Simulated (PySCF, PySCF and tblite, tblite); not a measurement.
# C₆H₁₁F₃: conformers and averaged spectra

Which conformers does C₆H₁₁F₃ (`CCCCCC(F)(F)F`) populate, and what do their averaged NMR parameters look like?

Computed with tblite 0.8.0 (tight binding) and PySCF 2.14.0 (DFT, with response routines of our own); each step states its level. Atoms count from 0 throughout.

## (1) The starting structure

20 atoms, charge 0, multiplicity 1; geometry from: MMFF94s geometry.

Bonds of the start (Å): C0–C1 1.50, C0–H10 1.10, C0–H11 1.11, C0–H9 1.09, C1–C2 1.53, C1–H12 1.12, C1–H13 1.10, C2–C3 1.51, C2–H14 1.10, C2–H15 1.11, C3–C4 1.52, C3–H16 1.11, C3–H17 1.10, C4–C5 1.51, C4–H18 1.10, C4–H19 1.10, C5–F6 1.35, C5–F7 1.36, C5–F8 1.35.

## (2) GFN2-xTB relaxation, conformer 1

The job: settings as JSON, then the geometry in Å.

```
{"job": {"xc": "GFN2-xTB", "basis": "xTB", "kind": "relax"}, "charge": 0, "multiplicity": 1}
C     -3.147300     0.453400    -0.352500
C     -1.918600    -0.344800    -0.015900
C     -0.627100     0.407700    -0.357700
C      0.610300    -0.394900    -0.020600
C      1.887100     0.356900    -0.359700
C      3.125600    -0.436400    -0.029400
F      3.192100    -0.709700     1.289200
F      4.248200     0.265700    -0.346900
F      3.172900    -1.607400    -0.700400
H     -3.198000     0.677900    -1.418300
H     -3.177700     1.401300     0.195800
H     -4.061200    -0.109400    -0.087900
H     -1.928000    -0.581300     1.075000
H     -1.937600    -1.303500    -0.549000
H     -0.637400     0.654500    -1.430500
H     -0.617900     1.367100     0.190900
H      0.608900    -0.633700     1.062600
H      0.587700    -1.362500    -0.551700
H      1.894100     0.595900    -1.431900
H      1.918700     1.314000     0.178500
```

The run is started by

```console
$ OMP_NUM_THREADS=1 python ens_run.py task.json out
```

This one command runs the whole study; its stages follow in the order run.

What it wrote:

```text
step      E/eV     max force
  0    -889.23694    0.970
  1    -889.28664    0.329
  2    -889.29476    0.207
  3    -889.29992    0.074
  4    -889.30041    0.047
  5    -889.30082    0.036
  6    -889.30082    0.036
  7    -889.30093    0.030
  8    -889.30113    0.027
  9    -889.30123    0.027
 10    -889.30134    0.020
 11    -889.30142    0.018
 12    -889.30148    0.016
 13    -889.30153    0.014
 14    -889.30157    0.014
 15    -889.30161    0.015
 16    -889.30165    0.014
 17    -889.30167    0.008
 18    -889.30168    0.005
 19    -889.30169    0.007
 20    -889.30169    0.008
 21    -889.30170    0.006
 22    -889.30170    0.004
 23    -889.30171    0.005
 24    -889.30171    0.005
 25    -889.30171    0.003
```

Relaxing gained 0.065 eV and moved the atoms by 0.02 Å on average (rms).

**GFN2-xTB relaxation, conformer 2**

The job: settings as JSON, then the geometry in Å.

```
{"job": {"xc": "GFN2-xTB", "basis": "xTB", "kind": "relax"}, "charge": 0, "multiplicity": 1}
C     -3.005200     0.169000     0.371600
C     -1.592000     0.339800    -0.139400
C     -0.683400    -0.811000     0.355900
C      0.726600    -0.744000    -0.226900
C      1.528400     0.455400     0.273300
C      2.954500     0.415600    -0.232700
F      3.644000     1.500100     0.202900
F      3.018700     0.420200    -1.574600
F      3.609200    -0.686400     0.215600
H     -3.458000    -0.763200     0.012800
H     -3.639600     0.998400     0.018500
H     -3.049500     0.160800     1.468300
H     -1.598600     0.368500    -1.215200
H     -1.196400     1.296400     0.220500
H     -0.652100    -0.798200     1.450600
H     -1.145000    -1.762100     0.068000
H      1.250300    -1.666900     0.080100
H      0.681400    -0.758500    -1.314200
H      1.065300     1.388300    -0.078300
H      1.536200     0.488500     1.367600
```

What it wrote:

```text
step      E/eV     max force
  0    -889.23072    0.910
  1    -889.27108    0.363
  2    -889.27981    0.207
  3    -889.28408    0.075
  4    -889.28483    0.055
  5    -889.28534    0.043
  6    -889.28567    0.036
  7    -889.28567    0.036
  8    -889.28579    0.025
  9    -889.28588    0.023
 10    -889.28594    0.021
 11    -889.28599    0.019
 12    -889.28603    0.015
 13    -889.28606    0.011
 14    -889.28608    0.010
 15    -889.28610    0.009
 16    -889.28611    0.009
 17    -889.28613    0.013
 18    -889.28615    0.013
 19    -889.28617    0.007
 20    -889.28618    0.006
 21    -889.28618    0.007
 22    -889.28619    0.008
 23    -889.28620    0.008
 24    -889.28621    0.007
 25    -889.28622    0.006
 26    -889.28623    0.006
 27    -889.28623    0.007
 28    -889.28624    0.005
 29    -889.28625    0.007
 30    -889.28626    0.007
 31    -889.28626    0.008
 32    -889.28627    0.007
 33    -889.28628    0.006
 34    -889.28629    0.006
 35    -889.28630    0.006
 36    -889.28630    0.007
 37    -889.28631    0.007
 38    -889.28632    0.007
 39    -889.28633    0.007
 40    -889.28633    0.006
 41    -889.28634    0.007
 42    -889.28634    0.007
 43    -889.28635    0.005
 44    -889.28635    0.005
 45    -889.28636    0.003
```

Hardware: 1 thread of Arm Neoverse V2, shared host.

The energy fell by 0.056 eV, and the atoms moved 0.02 Å (root mean square).

## (3) GFN2-xTB relaxation, conformer 3

The job: settings as JSON, then the geometry in Å.

```
{"job": {"xc": "GFN2-xTB", "basis": "xTB", "kind": "relax"}, "charge": 0, "multiplicity": 1}
C     -2.372800    -1.210500     0.495900
C     -2.110300     0.282500     0.313600
C     -0.657000     0.671800     0.661600
C      0.366100     0.083300    -0.307100
C      1.772300     0.586700     0.021900
C      2.803200     0.001400    -0.924000
F      4.039600     0.476100    -0.625500
F      2.554300     0.328200    -2.202000
F      2.855500    -1.347100    -0.826200
H     -3.449200    -1.413700     0.342700
H     -2.122000    -1.543000     1.504000
H     -1.822100    -1.810500    -0.222500
H     -2.350900     0.577600    -0.693600
H     -2.777300     0.835600     0.979100
H     -0.599500     1.778400     0.623400
H     -0.435800     0.379900     1.700400
H      0.358900    -1.013900    -0.219600
H      0.101900     0.327200    -1.331400
H      1.795900     1.684400    -0.060100
H      2.044000     0.336200     1.053400
```

What it wrote:

```text
step      E/eV     max force
  0    -889.22393    0.867
  1    -889.26327    0.366
  2    -889.27382    0.183
  3    -889.27886    0.099
  4    -889.27986    0.056
  5    -889.28048    0.045
  6    -889.28083    0.035
  7    -889.28083    0.035
  8    -889.28095    0.029
  9    -889.28107    0.024
 10    -889.28114    0.017
 11    -889.28122    0.020
 12    -889.28126    0.016
 13    -889.28132    0.020
 14    -889.28136    0.021
 15    -889.28141    0.020
 16    -889.28146    0.019
 17    -889.28154    0.019
 18    -889.28162    0.020
 19    -889.28170    0.019
 20    -889.28175    0.017
 21    -889.28178    0.013
 22    -889.28180    0.014
 23    -889.28183    0.014
 24    -889.28186    0.013
 25    -889.28189    0.010
 26    -889.28192    0.010
 27    -889.28194    0.009
 28    -889.28195    0.007
 29    -889.28196    0.007
 30    -889.28198    0.008
 31    -889.28199    0.010
 32    -889.28200    0.009
 33    -889.28201    0.007
 34    -889.28202    0.007
 35    -889.28203    0.007
 36    -889.28204    0.007
 37    -889.28204    0.006
 38    -889.28205    0.006
 39    -889.28206    0.005
 40    -889.28206    0.006
 41    -889.28206    0.005
 42    -889.28207    0.005
 43    -889.28207    0.004
 44    -889.28208    0.004
```

The energy fell by 0.058 eV, and the atoms moved 0.02 Å (root mean square).

GFN2-xTB relaxation, conformer 4:

The job: settings as JSON, then the geometry in Å.

```
{"job": {"xc": "GFN2-xTB", "basis": "xTB", "kind": "relax"}, "charge": 0, "multiplicity": 1}
C     -2.335000     0.456800     0.444100
C     -1.604500    -0.857900     0.538600
C     -0.615200    -1.111700    -0.602200
C      0.485200    -0.058500    -0.780200
C      1.396200     0.049600     0.457900
C      2.540500     1.006400     0.201700
F      2.099800     2.251600    -0.085500
F      3.325600     0.598900    -0.817200
F      3.335800     1.092800     1.301600
H     -3.099700     0.529200     1.242000
H     -2.860100     0.545800    -0.519300
H     -1.669300     1.307700     0.557400
H     -1.080800    -0.912500     1.519000
H     -2.331000    -1.676800     0.552600
H     -0.170100    -2.087200    -0.466500
H     -1.194700    -1.158900    -1.530900
H      1.089900    -0.348300    -1.639600
H      0.049500     0.906300    -1.007900
H      0.827000     0.410200     1.321200
H      1.805600    -0.932800     0.714900
```

What it wrote:

```text
step      E/eV     max force
  0    -889.21459    0.987
  1    -889.25400    0.342
  2    -889.26219    0.214
  3    -889.26621    0.072
  4    -889.26684    0.061
  5    -889.26743    0.048
  6    -889.26776    0.045
  7    -889.26805    0.036
  8    -889.26805    0.036
  9    -889.26815    0.027
 10    -889.26830    0.022
 11    -889.26837    0.024
 12    -889.26854    0.030
 13    -889.26868    0.028
 14    -889.26887    0.034
 15    -889.26904    0.033
 16    -889.26918    0.023
 17    -889.26926    0.020
 18    -889.26931    0.017
 19    -889.26936    0.019
 20    -889.26940    0.019
 21    -889.26944    0.014
 22    -889.26947    0.013
 23    -889.26949    0.009
 24    -889.26950    0.007
 25    -889.26951    0.008
 26    -889.26952    0.008
 27    -889.26953    0.007
 28    -889.26953    0.006
 29    -889.26954    0.005
 30    -889.26955    0.005
 31    -889.26955    0.005
 32    -889.26955    0.005
 33    -889.26956    0.004
 34    -889.26956    0.005
 35    -889.26956    0.005
 36    -889.26957    0.005
 37    -889.26957    0.006
 38    -889.26958    0.005
 39    -889.26958    0.006
 40    -889.26959    0.006
 41    -889.26960    0.007
 42    -889.26961    0.008
 43    -889.26962    0.006
 44    -889.26962    0.005
 45    -889.26963    0.007
 46    -889.26964    0.007
 47    -889.26965    0.006
 48    -889.26965    0.005
 49    -889.26966    0.005
 50    -889.26966    0.006
 51    -889.26966    0.006
 52    -889.26967    0.007
 53    -889.26968    0.006
 54    -889.26969    0.006
 55    -889.26969    0.007
 56    -889.26970    0.007
 57    -889.26971    0.005
 58    -889.26971    0.006
 59    -889.26972    0.006
 60    -889.26972    0.005
 61    -889.26973    0.005
 62    -889.26973    0.005
 63    -889.26974    0.005
 64    -889.26974    0.004
 65    -889.26975    0.005
 66    -889.26975    0.005
 67    -889.26976    0.006
 68    -889.26976    0.006
 69    -889.26977    0.005
 70    -889.26977    0.004
 71    -889.26978    0.004
```

Hardware: 1 thread of Arm Neoverse V2, shared host.

Gain 0.055 eV; displacement 0.03 Å root mean square.

## (4) GFN2-xTB relaxation, conformer 5

The job: settings as JSON, then the geometry in Å.

```
{"job": {"xc": "GFN2-xTB", "basis": "xTB", "kind": "relax"}, "charge": 0, "multiplicity": 1}
C      2.436400     0.783900    -0.486900
C      1.975100    -0.141000     0.619400
C      0.480300    -0.111700     0.889900
C     -0.355300    -0.609200    -0.306000
C     -1.837200    -0.827200     0.036300
C     -2.593300     0.445400     0.359100
F     -2.155200     1.005900     1.507600
F     -3.900300     0.187800     0.516800
F     -2.460700     1.359200    -0.620400
H      3.515800     0.784100    -0.556300
H      2.099900     1.812300    -0.295400
H      2.025600     0.469600    -1.453500
H      2.288700    -1.168300     0.406400
H      2.501200     0.140800     1.549900
H      0.254800    -0.716800     1.769700
H      0.176400     0.919200     1.148400
H     -0.266100     0.080100    -1.138500
H      0.054900    -1.582400    -0.633400
H     -2.316200    -1.289900    -0.833400
H     -1.929900    -1.531200     0.866600
```

What it wrote:

```text
step      E/eV     max force
  0    -889.19700    0.820
  1    -889.23305    0.366
  2    -889.24326    0.170
  3    -889.24818    0.104
  4    -889.24907    0.093
  5    -889.25013    0.078
  6    -889.25080    0.069
  7    -889.25131    0.065
  8    -889.25161    0.050
  9    -889.25187    0.039
 10    -889.25187    0.039
 11    -889.25200    0.029
 12    -889.25223    0.035
 13    -889.25238    0.044
 14    -889.25262    0.041
 15    -889.25286    0.034
 16    -889.25318    0.040
 17    -889.25352    0.046
 18    -889.25394    0.047
 19    -889.25444    0.052
 20    -889.25496    0.047
 21    -889.25532    0.039
 22    -889.25550    0.023
 23    -889.25560    0.023
 24    -889.25569    0.024
 25    -889.25578    0.024
 26    -889.25585    0.020
 27    -889.25591    0.019
 28    -889.25597    0.017
 29    -889.25605    0.023
 30    -889.25613    0.024
 31    -889.25620    0.019
 32    -889.25624    0.017
 33    -889.25628    0.016
 34    -889.25631    0.014
 35    -889.25633    0.010
 36    -889.25635    0.010
 37    -889.25637    0.010
 38    -889.25639    0.010
 39    -889.25641    0.008
 40    -889.25643    0.009
 41    -889.25644    0.008
 42    -889.25645    0.010
 43    -889.25647    0.009
 44    -889.25648    0.010
 45    -889.25650    0.010
 46    -889.25652    0.010
 47    -889.25653    0.009
 48    -889.25655    0.009
 49    -889.25656    0.009
 50    -889.25658    0.011
 51    -889.25660    0.012
 52    -889.25661    0.010
 53    -889.25663    0.010
 54    -889.25664    0.009
 55    -889.25665    0.009
 56    -889.25667    0.008
 57    -889.25668    0.007
 58    -889.25669    0.008
 59    -889.25671    0.010
 60    -889.25673    0.013
 61    -889.25675    0.011
 62    -889.25678    0.014
 63    -889.25682    0.013
 64    -889.25685    0.013
 65    -889.25689    0.013
 66    -889.25692    0.010
 67    -889.25693    0.007
 68    -889.25694    0.006
 69    -889.25695    0.007
 70    -889.25696    0.006
 71    -889.25697    0.005
 72    -889.25697    0.004
 73    -889.25698    0.005
 74    -889.25698    0.005
 75    -889.25699    0.005
 76    -889.25699    0.006
 77    -889.25700    0.006
 78    -889.25701    0.006
 79    -889.25701    0.006
 80    -889.25702    0.007
 81    -889.25703    0.010
 82    -889.25705    0.010
 83    -889.25706    0.008
 84    -889.25707    0.008
 85    -889.25708    0.007
 86    -889.25709    0.006
 87    -889.25709    0.006
 88    -889.25710    0.005
 89    -889.25710    0.005
 90    -889.25711    0.004
 91    -889.25711    0.004
 92    -889.25711    0.004
```

Relaxing gained 0.060 eV and moved the atoms by 0.07 Å on average (rms).

GFN2-xTB relaxation, conformer 6:

The job: settings as JSON, then the geometry in Å.

```
{"job": {"xc": "GFN2-xTB", "basis": "xTB", "kind": "relax"}, "charge": 0, "multiplicity": 1}
C     -2.741900    -0.083700     0.376100
C     -1.784600    -0.510700    -0.720100
C     -0.406500     0.172600    -0.624600
C      0.393800    -0.222500     0.596700
C      1.734900     0.496500     0.739200
C      2.741300     0.148500    -0.343700
F      3.936800     0.735600    -0.072400
F      2.366300     0.582200    -1.555500
F      2.957400    -1.186200    -0.407700
H     -2.419500    -0.401900     1.372000
H     -3.737300    -0.529900     0.199800
H     -2.874100     1.003900     0.387300
H     -1.655800    -1.601800    -0.662500
H     -2.222100    -0.283800    -1.687300
H      0.137300    -0.079400    -1.531600
H     -0.555700     1.265200    -0.630300
H     -0.182000    -0.006900     1.513400
H      0.562100    -1.319100     0.595500
H      1.568800     1.584800     0.740000
H      2.175700     0.247400     1.712700
```

What it wrote:

```text
step      E/eV     max force
  0    -889.18224    1.008
  1    -889.22495    0.371
  2    -889.23504    0.206
  3    -889.23964    0.100
  4    -889.24058    0.085
  5    -889.24151    0.068
  6    -889.24220    0.062
  7    -889.24281    0.066
  8    -889.24320    0.060
  9    -889.24353    0.044
 10    -889.24383    0.049
 11    -889.24414    0.040
 12    -889.24414    0.040
 13    -889.24430    0.032
 14    -889.24458    0.033
 15    -889.24471    0.038
 16    -889.24502    0.039
 17    -889.24526    0.036
 18    -889.24555    0.039
 19    -889.24585    0.041
 20    -889.24622    0.051
 21    -889.24664    0.055
 22    -889.24716    0.057
 23    -889.24776    0.054
 24    -889.24829    0.055
 25    -889.24863    0.042
 26    -889.24880    0.026
 27    -889.24891    0.023
 28    -889.24901    0.025
 29    -889.24908    0.023
 30    -889.24912    0.015
 31    -889.24915    0.013
 32    -889.24917    0.008
 33    -889.24919    0.008
 34    -889.24920    0.006
 35    -889.24921    0.009
 36    -889.24923    0.013
 37    -889.24925    0.014
 38    -889.24927    0.010
 39    -889.24929    0.008
 40    -889.24930    0.007
 41    -889.24931    0.006
 42    -889.24932    0.007
 43    -889.24933    0.007
 44    -889.24934    0.007
 45    -889.24935    0.006
 46    -889.24936    0.006
 47    -889.24936    0.006
 48    -889.24937    0.007
 49    -889.24938    0.007
 50    -889.24939    0.008
 51    -889.24940    0.010
 52    -889.24942    0.012
 53    -889.24944    0.010
 54    -889.24945    0.007
 55    -889.24945    0.007
 56    -889.24946    0.007
 57    -889.24947    0.009
 58    -889.24948    0.008
 59    -889.24949    0.008
 60    -889.24950    0.009
 61    -889.24952    0.010
 62    -889.24953    0.009
 63    -889.24953    0.006
 64    -889.24954    0.007
 65    -889.24955    0.007
 66    -889.24956    0.008
 67    -889.24957    0.006
 68    -889.24958    0.006
 69    -889.24958    0.006
 70    -889.24959    0.007
 71    -889.24960    0.006
 72    -889.24960    0.004
 73    -889.24961    0.005
 74    -889.24961    0.005
 75    -889.24961    0.006
 76    -889.24962    0.004
 77    -889.24962    0.004
 78    -889.24963    0.005
 79    -889.24963    0.005
 80    -889.24963    0.005
 81    -889.24964    0.004
 82    -889.24964    0.005
 83    -889.24964    0.004
 84    -889.24965    0.004
```

Gain 0.067 eV; displacement 0.06 Å root mean square.

## (5) Shieldings, conformer 1: CAM-B3LYP/pcSseg-1 in dimethylsulfoxide

The job: settings as JSON, then the geometry in Å.

```
{"job": {"xc": "CAM-B3LYP", "basis": "pcSseg-1", "solvent": "dimethylsulfoxide", "kind": "nmr", "pop": true}, "charge": 0, "multiplicity": 1}
C     -3.166496     0.455002    -0.351174
C     -1.921076    -0.351138    -0.004263
C     -0.643267     0.407721    -0.354660
C      0.607924    -0.397074    -0.012110
C      1.879763     0.372888    -0.370075
C      3.120038    -0.424524    -0.029850
F      3.203303    -0.719201     1.276729
F      4.247250     0.239536    -0.339215
F      3.179595    -1.593414    -0.686391
H     -3.194090     0.676304    -1.415773
H     -3.176230     1.396202     0.193884
H     -4.064437    -0.100414    -0.092762
H     -1.923240    -0.581166     1.063151
H     -1.938825    -1.298274    -0.547400
H     -0.644299     0.639449    -1.422081
H     -0.625980     1.354057     0.190537
H      0.614133    -0.625988     1.055676
H      0.594776    -1.342986    -0.557696
H      1.913288     0.590728    -1.439287
H      1.932722     1.312969     0.182348
```

What it wrote:

```text
coarse grid: 16600 points
cycle   1  E = -534.3275585829  dE =  1.269e+00  |g| = 9.578e-01  |ddm| = 3.731e+00
cycle   2  E = -534.2832466434  dE =  4.431e-02  |g| = 1.183e+00  |ddm| = 9.994e-01
cycle   3  E = -534.4897625808  dE = -2.065e-01  |g| = 5.762e-02  |ddm| = 5.261e-01
cycle   4  E = -534.4902744764  dE = -5.119e-04  |g| = 3.019e-02  |ddm| = 5.482e-02
cycle   5  E = -534.4904602980  dE = -1.858e-04  |g| = 3.196e-03  |ddm| = 2.287e-02
cycle   6  E = -534.4904628064  dE = -2.508e-06  |g| = 7.514e-04  |ddm| = 3.057e-03
final grid: 161152 points
cycle   7  E = -534.5763583377  dE = -5.030e-05  |g| = 6.325e-03  |ddm| = 2.063e-02
cycle   8  E = -534.5763586540  dE = -3.163e-07  |g| = 6.652e-03  |ddm| = 8.577e-03
cycle   9  E = -534.5763663191  dE = -7.665e-06  |g| = 5.429e-04  |ddm| = 3.750e-03
cycle  10  E = -534.5763663637  dE = -4.461e-08  |g| = 2.244e-04  |ddm| = 4.743e-04
cycle  11  E = -534.5763663740  dE = -1.031e-08  |g| = 1.966e-05  |ddm| = 2.040e-04
cycle  12  E = -534.5763663741  dE = -9.823e-11  |g| = 9.061e-06  |ddm| = 3.095e-05
converged SCF energy = -534.5763663741

GIAO shielding tensors (ppm)
atom      isotropic    diamagn.    paramagn.     s11        s22        s33       span
  0 C      168.618     243.732     -75.113    156.774    161.935    187.146     30.372
  1 C      156.758     246.335     -89.577    144.278    154.575    171.421     27.144
  2 C      148.326     250.050    -101.724    128.734    143.899    172.346     43.612
  3 C      157.018     251.207     -94.189    140.725    157.351    172.978     32.253
  4 C      144.598     249.134    -104.536    123.270    140.692    169.830     46.560
  5 C       45.306     246.965    -201.659     38.532     40.999     56.386     17.854
  6 F      265.434     476.393    -210.959    172.608    274.063    349.630    177.022
  7 F      254.894     468.416    -213.522    162.122    253.633    348.927    186.804
  8 F      265.428     475.540    -210.112    172.588    274.077    349.619    177.031
  9 H       30.769      28.766       2.003     26.574     29.138     36.594     10.020
 10 H       30.772      29.005       1.766     26.574     29.146     36.595     10.020
 11 H       30.506      26.694       3.812     25.815     27.756     37.947     12.132
 12 H       30.369      32.300      -1.931     25.356     30.781     34.970      9.614
 13 H       30.372      32.043      -1.670     25.357     30.793     34.966      9.608
 14 H       30.500      34.236      -3.736     25.691     31.675     34.135      8.444
 15 H       30.496      34.473      -3.977     25.694     31.656     34.138      8.444
 16 H       30.171      34.643      -4.472     24.617     32.122     33.773      9.156
 17 H       30.174      34.355      -4.181     24.617     32.132     33.772      9.155
 18 H       29.454      30.465      -1.011     24.968     30.087     33.307      8.339
 19 H       29.454      30.876      -1.421     24.967     30.089     33.308      8.341
```

It took 39 s on 1 thread of Arm Neoverse V2, shared host; peak memory 1.2 GiB.

In short: HOMO -10.40 eV, LUMO 2.53 eV; dipole 2.97 D.

(Continued in part 2 of 4.)
